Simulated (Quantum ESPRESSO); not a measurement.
Crystal: Mo.

```
Mo
1.0
    -1.53000    1.53000    1.53000
     1.53000   -1.53000    1.53000
     1.53000    1.53000   -1.53000
Mo
1
Direct
  0.00000 0.00000 0.00000
```

The cell was built by a generator and needn't be a form met in nature.

Base run:

* Program: Quantum ESPRESSO 7.5
* Functional: LDA
* Potentials or basis: GBRV 1.5 LDA
* Cutoff: 612 eV
* Density cutoff: 4898 eV
* k mesh: 18 × 18 × 18
* Occupations: methfessel-paxton, width 0.1 eV
* Spin: no spin polarisation

Its results: band gap on the k mesh none (metal or under the smearing width); pressure 15.7 GPa.

The run is repeated on the same cell with these changes: functional from LDA to PBE; potentials or basis from GBRV 1.5 LDA to GBRV 1.5 PBE. What comes out?

Band gap on the k mesh none (metal or under the smearing width); pressure 30.0 GPa.

Caveats: so large a pressure means that the cell lies far from this level's equilibrium, or that cutoff or potentials fall short (some runs); the pressure on the cell as given is tens of GPa (some runs).

Wall time of the runs: PBE single point, 10 s; LDA single point, 11 s. They ran on one thread of Intel Xeon 6975P-C (Granite Rapids). Launch command: `OMP_NUM_THREADS=1 pw.x -in pw.in > pw.out`. This isn't a like-for-like benchmark. The hosts were shared with other jobs, which can slow a run.
